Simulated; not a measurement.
HSr (charge +1), a polarisability from point charges

With the program, Python API.

The cells in order, each with its output:

In [1]:
```python
import warnings

import dft
import numpy as np
```

In [2]:
```python
warnings.simplefilter("ignore", dft.DeckWarning)
```

In [3]:
```python
mol = (
    dft.Crystal.molecule()
    .atom("Sr", (0.0, 0.0, 0.0))
    .atom("H", (0.0, 0.0, 2.13))
)

setup = (
    mol.calculation()
    .basis(gaussian="def2-SVPD")
    .functional("B3LYP", dispersion="d4")
    .charge(1)
    .forces()
)
centre = np.mean([site.position_ang for site in mol.cartesian_sites], axis=0)
field = 2 * 14.399645 * 4.0 / 40.0 ** 2
```

In [4]:
```python
def dipole(axis, sign):
    arm = 40.0 * np.eye(3)[axis]
    pair = [{"charge": sign * 4.0, "position_ang": (centre - arm).tolist()}, {"charge": -sign * 4.0, "position_ang": (centre + arm).tolist()}]
    deck = setup.input().set(dft.key.basis.gaussian.point_charges, pair)
    return np.array(dft.Session.from_dict(deck).plan().execute().report["charge_distribution"]["dipole_moment_e_ang"])
```

In [5]:
```python
print(f"field {field:.4f} V/A")
alpha = np.array([(dipole(axis, 1) - dipole(axis, -1)) / (2 * field) * 14.399645 for axis in range(3)])
print("polarisability tensor (A^3)")
print(np.array2string(alpha, precision=3, suppress_small=True))
print(f"mean {np.trace(alpha) / 3:.3f} A^3 = {np.trace(alpha) / 3 / 0.14818471:.2f} bohr^3")
```
```text
field 0.0720 V/A
polarisability tensor (A^3)
[[3.58  0.    0.   ]
 [0.    3.58  0.   ]
 [0.    0.    8.891]]
mean 5.350 A^3 = 36.11 bohr^3
```

Caveats:
- The geometry is a force-field or estimated start, not a minimum of this method, and the basis set is short of its limit. The field of two point charges is only nearly even.
- def2 sets replace the cores of elements past krypton by effective core potentials.
- b3lyp holds the VWN-RPA fit, as in Gaussian; the form of ORCA and Turbomole is b3lyp5.
- Run time: 3.5 s on 1 thread of Intel(R) Xeon(R) 6975P-C (Granite Rapids) (shared host), peak memory 0.17 GiB.

(Lines on the test bed's own set-up are left out of the output.)
